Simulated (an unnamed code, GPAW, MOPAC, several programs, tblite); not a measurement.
# Many methods on one cell: NiOS (Janus 1T monolayer)

NiOS (Janus 1T monolayer), relaxed with r2SCAN in the unnamed code, was computed with several methods. The sheet's in-plane cell has a = 3.048 Å, b = 3.048 Å (γ = 120.0°), and its outermost atoms lie 2.14 Å apart along the normal. Ni has 3 O at 1.97 Å and 3 S at 2.16 Å; O has 3 Ni at 1.97 Å; S has 3 Ni at 2.16 Å. (Calculated; spin-unpolarised; the phase may be known or hypothetical.)

```yaml
crystal:
  lattice:
    - [3.04822, 0.00000, 0.00000]
    - [-1.52411, 2.63983, 0.00000]
    - [0.00000, 0.00000, 28.72924]
  atoms:
    - { symbol: Ni, position: [0.00000, 0.00000, 0.31747] }
    - { symbol: O, position: [0.33333, 0.66667, 0.34839] }
    - { symbol: S, position: [0.66667, 0.33333, 0.27395] }
```
The sheet repeats along a and b alone.

Gaps and times are for a single point on this cell. Times are rough, from shared hosts (Arm Neoverse V2), and each method has its own mesh and cell size. PM6 (MOPAC), PM7 (MOPAC), GFN1-xTB (tblite), GFN2-xTB (tblite) treat a cluster of cells at its zone centre, which samples few k points: where these miss a band edge, the gap comes out too large for that reason alone. Gaps from k meshes are read at a limited set of points (mesh, symmetry points, PBE's band edges), so each method's own least gap may be somewhat smaller. xTB and the PM methods were fitted mostly to molecules, and can miss a solid's gap by electronvolts. Minimal bases can be far off for gaps. The open d shell was run without spin, which may not be the ground state of these methods, hybrids least of all. GLLB-SC's gap includes the derivative discontinuity. d marks a direct gap, i an indirect one (no mark: not told apart).

| method | kind | gap (eV) | atoms computed | processor time |
| --- | --- | --- | --- | --- |
| GFN1-xTB (tblite) | tight binding | 0.96 | 48 | – |
| GFN2-xTB (tblite) | tight binding | 0.51 | 48 | – |
| PM6 (MOPAC) | semi-empirical | 6.58 | 48 | – |
| light PBE (260 eV and a coarse mesh) | light plane-wave | 0.29 i | 3 | 3.4 s |
| PBE/single zeta (GPAW) | small basis | 0.55 i | 3 | – |
| PBE | semilocal | 0.31 i | 3 | 12 s |
| r2SCAN | semilocal | 0.54 i | 3 | 26 s |
| PM7 (MOPAC) | semi-empirical | 4.68 | 48 | – |
| GLLB-SC (GPAW) | model potential | 0.65 | 3 | – |
